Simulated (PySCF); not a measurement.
# SbSe⁻ (triplet): changing the method, part 2 of 4

PySCF 2.14.0; each run moves one setting of the base script, with the edits that it forces. Earlier steps stand in the parts before.

**4. Population analysis**

Run 2 changes step after the SCF: mp2 → analyze.

input.py reads:

```python
from pyscf import gto, scf

mol = gto.M(
    atom='Sb 0 0 0; Se 0 0 2.58',
    basis='x2c-svpall',
    charge=-1,
    spin=2,
    verbose=4,
)
mf = scf.UHF(mol)
mf = mf.sfx2c1e()
mf.kernel()
mf.analyze()
print('orbital energies (hartree):', [e[max(0, n-3):n+3].round(4) for e, n in zip(mf.mo_energy, mol.nelec)])
```

The run is started by

```bash
$ OMP_NUM_THREADS=1 python input.py
```

The program printed:

```text
[... 40 set-up lines left out, the same as in an earlier log ...]
init E= -8904.66833178344
[... the frontier-level lines of each cycle are left out ...]

cycle= 1 E= -8905.07394405143  delta_E= -0.406  |g|= 0.206  |ddm|= 1.42
cycle= 2 E= -8905.09815866548  delta_E= -0.0242  |g|= 0.158  |ddm|= 0.605
cycle= 3 E= -8905.11412849416  delta_E= -0.016  |g|= 0.0282  |ddm|= 0.24
cycle= 4 E= -8905.11532547132  delta_E= -0.0012  |g|= 0.0131  |ddm|= 0.0646
cycle= 5 E= -8905.11591209712  delta_E= -0.000587  |g|= 0.00674  |ddm|= 0.0561
cycle= 6 E= -8905.11620108381  delta_E= -0.000289  |g|= 0.00403  |ddm|= 0.0444
cycle= 7 E= -8905.11632502277  delta_E= -0.000124  |g|= 0.00203  |ddm|= 0.0363
cycle= 8 E= -8905.11635374579  delta_E= -2.87e-05  |g|= 0.00113  |ddm|= 0.0185
cycle= 9 E= -8905.11636202365  delta_E= -8.28e-06  |g|= 0.000776  |ddm|= 0.009
cycle= 10 E= -8905.11636672559  delta_E= -4.7e-06  |g|= 0.000463  |ddm|= 0.00736
cycle= 11 E= -8905.11636885132  delta_E= -2.13e-06  |g|= 0.000142  |ddm|= 0.00759
cycle= 12 E= -8905.11636896379  delta_E= -1.12e-07  |g|= 3.38e-05  |ddm|= 0.00168
cycle= 13 E= -8905.11636896622  delta_E= -2.43e-09  |g|= 2.26e-05  |ddm|= 0.00027
cycle= 14 E= -8905.11636896698  delta_E= -7.64e-10  |g|= 5.09e-06  |ddm|= 0.000102
Extra cycle  E= -8905.11636896703  delta_E= -4.37e-11  |g|= 2.59e-06  |ddm|= 1.15e-05
converged SCF energy = -8905.11636896703  <S^2> = 2.0248778  2S+1 = 3.0165396
**** SCF Summaries ****
Total Energy =                       -8905.116368967026574
Nuclear Repulsion Energy =             355.656311525302385
One-electron Energy =               -13010.702689515277598
Two-electron Energy =                 3749.930009022947161
Two-electron Coulomb Energy =         4006.483154790064873
DFT Exchange-Correlation Energy =     -256.553145767117712
**** MO energy ****
                             alpha | beta                alpha | beta
MO #1   energy= -1125.79953884964  | -1125.796709311    occ= 1 | 1
MO #2   energy= -467.698718081033  | -467.697918691021  occ= 1 | 1
MO #3   energy= -174.560954598772  | -174.559877690932  occ= 1 | 1
MO #4   energy= -156.569234002712  | -156.566973445631  occ= 1 | 1
MO #5   energy= -156.569234002707  | -156.56584574653   occ= 1 | 1
MO #6   energy= -156.567780835657  | -156.565845746525  occ= 1 | 1
MO #7   energy= -62.0126898786723  | -62.0122589260292  occ= 1 | 1
MO #8   energy= -54.3403329147876  | -54.3410339401001  occ= 1 | 1
MO #9   energy= -54.3400721336127  | -54.3385719189638  occ= 1 | 1
MO #10  energy= -54.3400721335898  | -54.3385719189407  occ= 1 | 1
MO #11  energy= -35.5279209760111  | -35.5245397565439  occ= 1 | 1
MO #12  energy= -29.499154796586   | -29.4946520737512  occ= 1 | 1
MO #13  energy= -29.4991547965618  | -29.4927665233738  occ= 1 | 1
MO #14  energy= -29.4960276555563  | -29.4927665233499  occ= 1 | 1
MO #15  energy= -20.2574721233395  | -20.255185921347   occ= 1 | 1
MO #16  energy= -20.2574721232901  | -20.2551517310461  occ= 1 | 1
MO #17  energy= -20.2565261797399  | -20.2551517310148  occ= 1 | 1
MO #18  energy= -20.2565261797086  | -20.254961915207   occ= 1 | 1
MO #19  energy= -20.2561012831882  | -20.2549619151577  occ= 1 | 1
MO #20  energy= -8.90583912230292  | -8.90426845674132  occ= 1 | 1
MO #21  energy= -6.42141275257869  | -6.42345892978956  occ= 1 | 1
MO #22  energy= -6.41684224899603  | -6.4129930721551   occ= 1 | 1
MO #23  energy= -6.41684224897076  | -6.4129930721301   occ= 1 | 1
MO #24  energy= -6.26515676249121  | -6.25575565979877  occ= 1 | 1
MO #25  energy= -4.32855608240669  | -4.31947284570867  occ= 1 | 1
MO #26  energy= -4.3285560823999   | -4.31390022261657  occ= 1 | 1
MO #27  energy= -4.32171120323664  | -4.31390022260861  occ= 1 | 1
MO #28  energy= -2.29507265669812  | -2.29513578442428  occ= 1 | 1
MO #29  energy= -2.29212431170218  | -2.29167390588222  occ= 1 | 1
MO #30  energy= -2.29212431168625  | -2.29167390586627  occ= 1 | 1
MO #31  energy= -2.28460332619588  | -2.28247559168045  occ= 1 | 1
MO #32  energy= -2.28460332615409  | -2.28247559163866  occ= 1 | 1
MO #33  energy= -1.40687840520446  | -1.3989104084804   occ= 1 | 1
MO #34  energy= -1.40687840518266  | -1.39660969139355  occ= 1 | 1
MO #35  energy= -1.40420751140357  | -1.39660969136178  occ= 1 | 1
MO #36  energy= -1.40373818537869  | -1.39468033555765  occ= 1 | 1
MO #37  energy= -1.40373818534727  | -1.39468033553619  occ= 1 | 1
MO #38  energy= -0.634248284962169 | -0.612023222785161 occ= 1 | 1
MO #39  energy= -0.480691048547712 | -0.355893433087414 occ= 1 | 1
MO #40  energy= -0.161016776394868 | -0.132051843865484 occ= 1 | 1
MO #41  energy= -0.161016776388596 | -0.0897550149304275 occ= 1 | 1
MO #42  energy= -0.147058372672812 | -0.0897550149147529 occ= 1 | 1
MO #43  energy= -0.0749334749603251 | 0.231060706678887  occ= 1 | 0
MO #44  energy= -0.0749334749523655 | 0.231060706680964  occ= 1 | 0
MO #45  energy= 0.29063356259084   | 0.315995844561469  occ= 0 | 0
MO #46  energy= 0.457624445338871  | 0.489156930623457  occ= 0 | 0
MO #47  energy= 0.620978833280618  | 0.683188000792906  occ= 0 | 0
MO #48  energy= 0.620978833316607  | 0.683188000806619  occ= 0 | 0
MO #49  energy= 0.633624321585694  | 0.717850328924455  occ= 0 | 0
MO #50  energy= 0.63362432159932   | 0.721605474093341  occ= 0 | 0
MO #51  energy= 0.693364522034211  | 0.721605474127275  occ= 0 | 0
MO #52  energy= 0.722048708461258  | 0.728298227569854  occ= 0 | 0
MO #53  energy= 0.836016020316093  | 0.898839017838753  occ= 0 | 0
MO #54  energy= 0.836016020317008  | 0.898839017841222  occ= 0 | 0
MO #55  energy= 0.949440802918635  | 0.962170143621361  occ= 0 | 0
MO #56  energy= 0.949440802965116  | 0.971089444356764  occ= 0 | 0
MO #57  energy= 0.953012281594613  | 0.971089444403036  occ= 0 | 0
MO #58  energy= 0.972501813172523  | 0.982642886057588  occ= 0 | 0
MO #59  energy= 0.972501813185618  | 0.982642886071923  occ= 0 | 0
MO #60  energy= 1.07024009488501   | 1.08102635973226   occ= 0 | 0
MO #61  energy= 1.08811085741622   | 1.10656689094747   occ= 0 | 0
MO #62  energy= 1.08811085743443   | 1.10656689096491   occ= 0 | 0
MO #63  energy= 1.36732534799566   | 1.37550253895252   occ= 0 | 0
MO #64  energy= 3.80188763760135   | 3.80903266574526   occ= 0 | 0
MO #65  energy= 3.8018876376087    | 3.80903266575264   occ= 0 | 0
MO #66  energy= 3.83347660850337   | 3.83548707274098   occ= 0 | 0
MO #67  energy= 3.83347660851567   | 3.83548707275243   occ= 0 | 0
MO #68  energy= 3.98094477567216   | 3.98144690582084   occ= 0 | 0

To work with the spin densities directly, `use mulliken_meta_spin()` only printing them here.

 ** Mulliken spin pop alpha/beta on meta-lowdin orthogonal AOs **
 ** Mulliken Spin Density (per AO)  **
spin_pop of  0 Sb 1s        0.00000
spin_pop of  0 Sb 2s        0.00000
spin_pop of  0 Sb 3s        0.00000
spin_pop of  0 Sb 4s        0.00000
spin_pop of  0 Sb 5s        0.02576
spin_pop of  0 Sb 6s        0.00164
spin_pop of  0 Sb 2px       0.00000
spin_pop of  0 Sb 2py       0.00000
spin_pop of  0 Sb 2pz       0.00000
spin_pop of  0 Sb 3px       0.00000
spin_pop of  0 Sb 3py       0.00000
spin_pop of  0 Sb 3pz       0.00000
spin_pop of  0 Sb 4px       0.00000
spin_pop of  0 Sb 4py       0.00000
spin_pop of  0 Sb 4pz      -0.00000
spin_pop of  0 Sb 5px       0.88058
spin_pop of  0 Sb 5py       0.88058
spin_pop of  0 Sb 5pz       0.07133
spin_pop of  0 Sb 6px      -0.00006
spin_pop of  0 Sb 6py      -0.00006
spin_pop of  0 Sb 6pz      -0.00005
spin_pop of  0 Sb 3dxy     -0.00000
spin_pop of  0 Sb 3dyz      0.00000
spin_pop of  0 Sb 3dz^2    -0.00000
spin_pop of  0 Sb 3dxz      0.00000
spin_pop of  0 Sb 3dx2-y2   -0.00000
spin_pop of  0 Sb 4dxy     -0.00010
spin_pop of  0 Sb 4dyz     -0.00005
spin_pop of  0 Sb 4dz^2    -0.00009
spin_pop of  0 Sb 4dxz     -0.00005
spin_pop of  0 Sb 4dx2-y2   -0.00010
spin_pop of  0 Sb 5dxy      0.00010
spin_pop of  0 Sb 5dyz     -0.00030
spin_pop of  0 Sb 5dz^2     0.00174
spin_pop of  0 Sb 5dxz     -0.00030
spin_pop of  0 Sb 5dx2-y2    0.00010
spin_pop of  1 Se 1s        0.00000
spin_pop of  1 Se 2s        0.00000
spin_pop of  1 Se 3s        0.00000
spin_pop of  1 Se 4s        0.00805
spin_pop of  1 Se 5s        0.00080
spin_pop of  1 Se 2px       0.00000
spin_pop of  1 Se 2py       0.00000
spin_pop of  1 Se 2pz       0.00000
spin_pop of  1 Se 3px       0.00000
spin_pop of  1 Se 3py       0.00000
spin_pop of  1 Se 3pz      -0.00000
spin_pop of  1 Se 4px       0.12112
spin_pop of  1 Se 4py       0.12112
spin_pop of  1 Se 4pz      -0.10965
spin_pop of  1 Se 5px       0.00003
spin_pop of  1 Se 5py       0.00003
spin_pop of  1 Se 5pz       0.00008
spin_pop of  1 Se 3dxy     -0.00000
spin_pop of  1 Se 3dyz     -0.00000
spin_pop of  1 Se 3dz^2     0.00000
spin_pop of  1 Se 3dxz     -0.00000
spin_pop of  1 Se 3dx2-y2   -0.00000
spin_pop of  1 Se 4dxy      0.00000
spin_pop of  1 Se 4dyz     -0.00136
spin_pop of  1 Se 4dz^2     0.00039
spin_pop of  1 Se 4dxz     -0.00136
spin_pop of  1 Se 4dx2-y2    0.00000
spin_pop of  1 Se 5dxy      0.00000
spin_pop of  1 Se 5dyz      0.00002
spin_pop of  1 Se 5dz^2     0.00000
spin_pop of  1 Se 5dxz      0.00002
spin_pop of  1 Se 5dx2-y2    0.00000
 ** Mulliken Spin Density (per atom)  **
spin density of  0 Sb =      1.86070
spin density of  1 Se =      0.13930
 ** Mulliken pop alpha/beta on meta-lowdin orthogonal AOs **
 ** Mulliken pop       alpha | beta **
pop of  0 Sb 1s        1.00000 | 1.00000
pop of  0 Sb 2s        1.00000 | 1.00000
pop of  0 Sb 3s        1.00000 | 1.00000
pop of  0 Sb 4s        1.00000 | 1.00000
pop of  0 Sb 5s        0.95472 | 0.92896
pop of  0 Sb 6s        0.00362 | 0.00198
pop of  0 Sb 2px       1.00000 | 1.00000
pop of  0 Sb 2py       1.00000 | 1.00000
pop of  0 Sb 2pz       1.00000 | 1.00000
pop of  0 Sb 3px       1.00000 | 1.00000
pop of  0 Sb 3py       1.00000 | 1.00000
pop of  0 Sb 3pz       1.00000 | 1.00000
pop of  0 Sb 4px       1.00000 | 0.99999
pop of  0 Sb 4py       1.00000 | 0.99999
pop of  0 Sb 4pz       0.99998 | 0.99998
pop of  0 Sb 5px       0.99825 | 0.11767
pop of  0 Sb 5py       0.99825 | 0.11767
pop of  0 Sb 5pz       0.55876 | 0.48743
pop of  0 Sb 6px       0.00022 | 0.00028
pop of  0 Sb 6py       0.00022 | 0.00028
pop of  0 Sb 6pz       0.00075 | 0.00080
pop of  0 Sb 3dxy      1.00000 | 1.00000
pop of  0 Sb 3dyz      1.00000 | 1.00000
pop of  0 Sb 3dz^2     1.00000 | 1.00000
pop of  0 Sb 3dxz      1.00000 | 1.00000
pop of  0 Sb 3dx2-y2    1.00000 | 1.00000
pop of  0 Sb 4dxy      0.99988 | 0.99997
pop of  0 Sb 4dyz      0.99994 | 0.99998
pop of  0 Sb 4dz^2     0.99983 | 0.99992
pop of  0 Sb 4dxz      0.99994 | 0.99998
pop of  0 Sb 4dx2-y2    0.99988 | 0.99997
pop of  0 Sb 5dxy      0.00012 | 0.00003
pop of  0 Sb 5dyz      0.00299 | 0.00329
pop of  0 Sb 5dz^2     0.00526 | 0.00352
pop of  0 Sb 5dxz      0.00299 | 0.00329
pop of  0 Sb 5dx2-y2    0.00012 | 0.00003
pop of  1 Se 1s        1.00000 | 1.00000
pop of  1 Se 2s        1.00000 | 1.00000
pop of  1 Se 3s        1.00000 | 1.00000
pop of  1 Se 4s        0.95673 | 0.94868
pop of  1 Se 5s        0.00286 | 0.00206
pop of  1 Se 2px       1.00000 | 1.00000
pop of  1 Se 2py       1.00000 | 1.00000
pop of  1 Se 2pz       1.00000 | 1.00000
pop of  1 Se 3px       1.00000 | 1.00000
pop of  1 Se 3py       1.00000 | 1.00000
pop of  1 Se 3pz       1.00000 | 1.00000
pop of  1 Se 4px       0.99585 | 0.87473
pop of  1 Se 4py       0.99585 | 0.87473
pop of  1 Se 4pz       0.51374 | 0.62339
pop of  1 Se 5px       0.00258 | 0.00255
pop of  1 Se 5py       0.00258 | 0.00255
pop of  1 Se 5pz       0.00019 | 0.00011
pop of  1 Se 3dxy      0.99999 | 1.00000
pop of  1 Se 3dyz      0.99999 | 0.99999
pop of  1 Se 3dz^2     0.99998 | 0.99998
pop of  1 Se 3dxz      0.99999 | 0.99999
pop of  1 Se 3dx2-y2    0.99999 | 1.00000
pop of  1 Se 4dxy      0.00000 | 0.00000
pop of  1 Se 4dyz      0.00016 | 0.00151
pop of  1 Se 4dz^2     0.00357 | 0.00317
pop of  1 Se 4dxz      0.00016 | 0.00151
pop of  1 Se 4dx2-y2    0.00000 | 0.00000
pop of  1 Se 5dxy      0.00000 | 0.00000
pop of  1 Se 5dyz      0.00003 | 0.00001
pop of  1 Se 5dz^2     0.00002 | 0.00002
pop of  1 Se 5dxz      0.00003 | 0.00001
pop of  1 Se 5dx2-y2    0.00000 | 0.00000
In total            44.00000 | 42.00000
 ** Mulliken atomic charges   ( Nelec_alpha | Nelec_beta ) **
charge of  0Sb =     -0.19070  (    26.52570     24.66500 )
charge of  1Se =     -0.80930  (    17.47430     17.33500 )
Dipole moment(X, Y, Z, Debye): -0.00000,  0.00000, -8.50341
orbital energies (hartree): [array([-0.1471, -0.0749, -0.0749,  0.2906,  0.4576,  0.621 ]), array([-0.1321, -0.0898, -0.0898,  0.2311,  0.2311,  0.316 ])]
```

Wall time 2.5 s (1 thread of Arm Neoverse V1, shared host).

Result: E(SCF) = -8905.116369 Eh (no change), 14 cycles, ⟨S²⟩ = 2.025.

[end of part 2 of 4]
